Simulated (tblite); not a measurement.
**GFN2-xTB run of CuSiPH6 (Cu(PH3)(SiH3))**

What is the energy change on altering one bond length of CuSiPH6 (Cu(PH3)(SiH3)) at GFN2-xTB? 

The results are computed with tblite 0.8.0.

6 further runs of the same task are left out: 4 that didn't finish, 2 set aside as unsound or not needed.

**1. The system as given**

CuSiPH6 has 9 atoms, charge 0, and is taken as a singlet. As SMILES, `[SiH3][Cu]<-[PH3]`. The shape comes from GFN2-xTB, which is rough for such elements, and wasn't checked as a minimum.

Bond lengths: Cu1–P2 2.266 Å, Cu1–Si6 2.336 Å, P2–H3 1.382 Å, P2–H4 1.382 Å, P2–H5 1.381 Å, Si6–H7 1.487 Å, Si6–H8 1.487 Å, Si6–H9 1.487 Å. Some angles: P2–Cu1–Si6 178.9°, Cu1–P2–H3 120.7°, Cu1–P2–H4 120.6°, Cu1–P2–H5 122.4°, Cu1–Si6–H7 119.0°, Cu1–Si6–H8 118.9°, Cu1–Si6–H9 118.6°, H3–P2–H4 95.5°, H3–P2–H5 95.6°, H4–P2–H5 95.6°.

**2. Energy and one-electron properties at GFN2-xTB**

geom.xyz

```xyz
9
Cu(PH3)(SiH3)
Cu     0.011670     0.028350     0.031320
P      0.003330    -0.004250     2.296800
H      0.775290    -0.915820     2.991450
H     -1.162520    -0.259600     2.993360
H      0.374430     1.089630     3.053810
Si     0.002650     0.019580    -2.304220
H      1.252160     0.367530    -3.030670
H     -0.935510     0.923030    -3.021600
H     -0.321500    -1.248450    -3.010260
```

run.py

```python
"""GFN2-xTB single point with population analysis"""
import json
import numpy as np
from tblite.interface import Calculator
from tblite.interface import symbols_to_numbers

symbols = list(map(str, np.loadtxt("geom.xyz", skiprows=2, usecols=0, dtype=str, ndmin=1)))
numbers = np.array(symbols_to_numbers(symbols))
positions = np.loadtxt("geom.xyz", skiprows=2, usecols=(1, 2, 3), ndmin=2) / 0.5291772

calc = Calculator("GFN2-xTB", numbers, positions, charge=0, uhf=0)
calc.add("bond-orders")
calc.add("molecular-multipoles")
sp = calc.singlepoint()

thr = 0.3
print(f"total energy: {sp.get('energy'):.8f} Eh")
eps = np.atleast_2d(sp.get("orbital-energies")) * 27.211386
occ = np.atleast_2d(sp.get("orbital-occupations"))
filled = occ.sum(axis=0) if eps.shape[0] == 1 else occ[0]
homo = np.nonzero(filled > 0.5)[0].max()
print(f"HOMO {eps[0, homo]:.4f} eV")
if homo + 1 < eps.shape[1]:
    print(f"LUMO {eps[0, homo + 1]:.4f} eV, gap {eps[0, homo + 1] - eps[0, homo]:.4f} eV")
mu = sp.get("dipole") * 2.541746
print(f"|mu|: {np.linalg.norm(mu):.4f} D, components " + " ".join(f"{c:.4f}" for c in mu))
q = sp.get("charges")
print("atom     charge    atomic energy/Eh")
for i, (s, e) in enumerate(zip(symbols, sp.get("energies"))):
    print(f"{s:<2}{i + 1:<3} {q[i]:9.4f} {e:14.6f}")
bo = sp.get("bond-orders")
bo = bo[..., 0] if bo.ndim == 3 else bo
print("Bond orders above {}:".format(thr))
for i in range(len(symbols)):
    for k in range(i):
        if bo[i, k] > thr:
            print(f"  {symbols[k]}{k + 1}-{symbols[i]}{i + 1}  {bo[i, k]:.3f}")
print("traceless quadrupole (xx xy yy xz yz zz, e bohr^2):", np.round(sp.get("quadrupole"), 4))
out = {k: np.asarray(sp.get(k)).tolist() for k in ("energy", "gradient", "charges", "dipole", "orbital-energies", "orbital-occupations", "bond-orders", "energies", "quadrupole")}
out.update(symbols=symbols, positions=(positions * 0.529177210903).tolist())
json.dump(out, open("results.json", "w"))
```

Run with:

```console
$ python run.py
```

Log:

```text
------------------------------------------------------------
  cycle        total energy    energy error   density error
------------------------------------------------------------
      1     -11.15589058506  -1.1216581E+01   2.8127174E-01
      2     -11.17229861940  -1.6408034E-02   1.7748497E-01
      3     -11.17796844673  -5.6698273E-03   6.7317025E-02
      4     -11.17896441751  -9.9597079E-04   4.6581620E-02
      5     -11.17968275092  -7.1833341E-04   1.3958147E-02
      6     -11.17974016299  -5.7412071E-05   2.9671653E-03
      7     -11.17975281806  -1.2655061E-05   9.0216277E-04
      8     -11.17975388277  -1.0647135E-06   6.0619479E-04
      9     -11.17975410959  -2.2682056E-07   2.3435845E-04
     10     -11.17975412967  -2.0079304E-08   1.2471280E-04
     11     -11.17975414446  -1.4789732E-08   3.7946489E-05
     12     -11.17975414520  -7.4049922E-10   1.2221189E-05
------------------------------------------------------------

 total:                                   0.004 sec
total energy: -11.17975415 Eh
HOMO -8.9506 eV
LUMO -6.6994 eV, gap 2.2512 eV
|mu|: 9.5481 D, components 0.0084 -0.0338 9.5480
atom     charge    atomic energy/Eh
Cu1     -0.0924      -3.994357
P 2      0.0933      -2.556974
H 3      0.0600      -0.453728
H 4      0.0600      -0.453736
H 5      0.0614      -0.453300
Si6      0.2730      -1.726403
H 7     -0.1516      -0.513714
H 8     -0.1517      -0.513747
H 9     -0.1520      -0.513796
Bond orders above 0.3:
  Cu1-P2  0.828
  P2-H3  0.966
  P2-H4  0.966
  P2-H5  0.965
  Cu1-Si6  0.935
  Si6-H7  0.922
  Si6-H8  0.922
  Si6-H9  0.922
traceless quadrupole (xx xy yy xz yz zz, e bohr^2): [ 2.6921  0.0062  2.6954 -0.0089  0.0416 -5.3875]
```

Run time: 0.14 s. Hardware: 1 thread of AMD EPYC 9R45 (Zen 5), shared host.

Atomic charges (e):

| atom | Mulliken |
| --- | --- |
| Cu1 | -0.092 |
| P2 | +0.093 |
| H3 | +0.060 |
| H4 | +0.060 |
| H5 | +0.061 |
| Si6 | +0.273 |
| H7 | -0.152 |
| H8 | -0.152 |
| H9 | -0.152 |

**3. The distorted shape: energy and forces at GFN2-xTB**

script.py

```python
"""GFN2-xTB energy and gradient with ASE"""
import json
import numpy as np
from ase import Atoms
from ase.units import Bohr
from tblite.ase import TBLite
from ase.units import kJ, mol as mol_
from ase.units import Debye

mol = Atoms(["Cu", "P", "H", "H", "H", "Si", "H", "H", "H"], positions=Bohr * np.array([
    [0.022053, 0.053574, 0.059186],
    [0.006293, -0.008031, 4.340323],
    [1.465086, -1.730649, 5.653021],
    [-3.078676, -0.683716, 6.183498],
    [0.707570, 2.059102, 5.770865],
    [0.005008, 0.037001, -4.354345],
    [2.366239, 0.694531, -5.727136],
    [-1.767858, 1.744274, -5.709996],
    [-0.607547, -2.359229, -5.688567],
]))
start = mol.get_positions()

mol.calc = TBLite(method="GFN2-xTB", multiplicity=1)
print(f"Potential energy: {mol.get_potential_energy() / (kJ / mol_):.6f} kJ/mol")
print(f"Dipole: {np.linalg.norm(mol.get_dipole_moment()) / Debye:.4f} D")
print("Charges:", np.round(mol.get_charges(), 4))
print("Forces (eV/angstrom):")
for a, F in zip(mol, mol.get_forces()):
    print(f"{a.symbol:<2} {F[0]:11.6f} {F[1]:11.6f} {F[2]:11.6f}")
json.dump(dict(energy=mol.get_potential_energy(), forces=mol.get_forces().tolist(), dipole=mol.get_dipole_moment().tolist(), charges=mol.get_charges().tolist(),
               symbols=mol.get_chemical_symbols(), start=start.tolist(), final=mol.positions.tolist()), open("results.json", "w"))
```

Run with:

```console
$ python script.py
```

Log:

```text
------------------------------------------------------------
  cycle        total energy    energy error   density error
------------------------------------------------------------
      1     -11.10276125359  -1.1153316E+01   2.7765534E-01
      2     -11.12653879292  -2.3777539E-02   1.7471980E-01
      3     -11.13174405723  -5.2052643E-03   7.3082174E-02
      4     -11.13336347201  -1.6194148E-03   5.1266732E-02
      5     -11.13424220484  -8.7873283E-04   1.9424738E-02
      6     -11.13455752336  -3.1531852E-04   6.0940152E-03
      7     -11.13457663330  -1.9109944E-05   2.0772772E-03
      8     -11.13457943631  -2.8030054E-06   1.2648980E-03
      9     -11.13457988504  -4.4872955E-07   3.8473777E-04
     10     -11.13457996700  -8.1958889E-08   2.9884439E-04
     11     -11.13458002518  -5.8178459E-08   9.4610765E-05
     12     -11.13458003352  -8.3433846E-09   4.4103644E-05
     13     -11.13458003432  -8.0189544E-10   1.9845798E-05
------------------------------------------------------------

 total:                                   0.004 sec
Potential energy: -29233.835858 kJ/mol
Dipole: 8.5803 D
Charges: [-0.0738  0.1959  0.0484 -0.0558  0.0502  0.2758 -0.1478 -0.1462 -0.1467]
Forces (eV/angstrom):
Cu   -0.207000   -0.047177    0.075354
P    -2.299993   -0.505878    1.040656
H     0.021512   -0.110371    0.129511
H     2.387933    0.521984   -1.357816
H    -0.016862    0.114157    0.138088
Si    0.137269    0.028556   -0.067553
H    -0.003201    0.001919   -0.027217
H    -0.009447    0.001050    0.035765
H    -0.010211   -0.004240    0.033211
```

Wall time 0.16 s (1 thread of AMD EPYC 9R45 (Zen 5), shared host).

**4. Outcome**

At GFN2-xTB:

| quantity | value |
| --- | --- |
| first shape: total energy | -11.17975 Eh |
| first shape: dipole moment | 9.55 D |
| first shape: HOMO energy | -8.95 eV |
| first shape: LUMO energy | -6.70 eV |
| first shape: HOMO–LUMO gap | 2.25 eV |
| first shape: largest force on an atom | 0.039 eV/Å |
| distorted shape: total energy | -11.13458 Eh |
| distorted shape: dipole moment | 8.58 D |
| distorted shape: largest force on an atom | 2.796 eV/Å |
| energy change with the P2–H4 bond stretched from 1.382 to 1.935 Å | 1.229 eV |

In words: With the P2–H4 bond stretched from 1.382 to 1.935 Å the energy rises by 1.23 eV (28 kcal/mol). Mulliken charges (first shape) run from -0.15 on H9 to +0.27 on Si6. Mulliken charges (distorted shape) run from -0.15 on H7 to +0.28 on Si6.
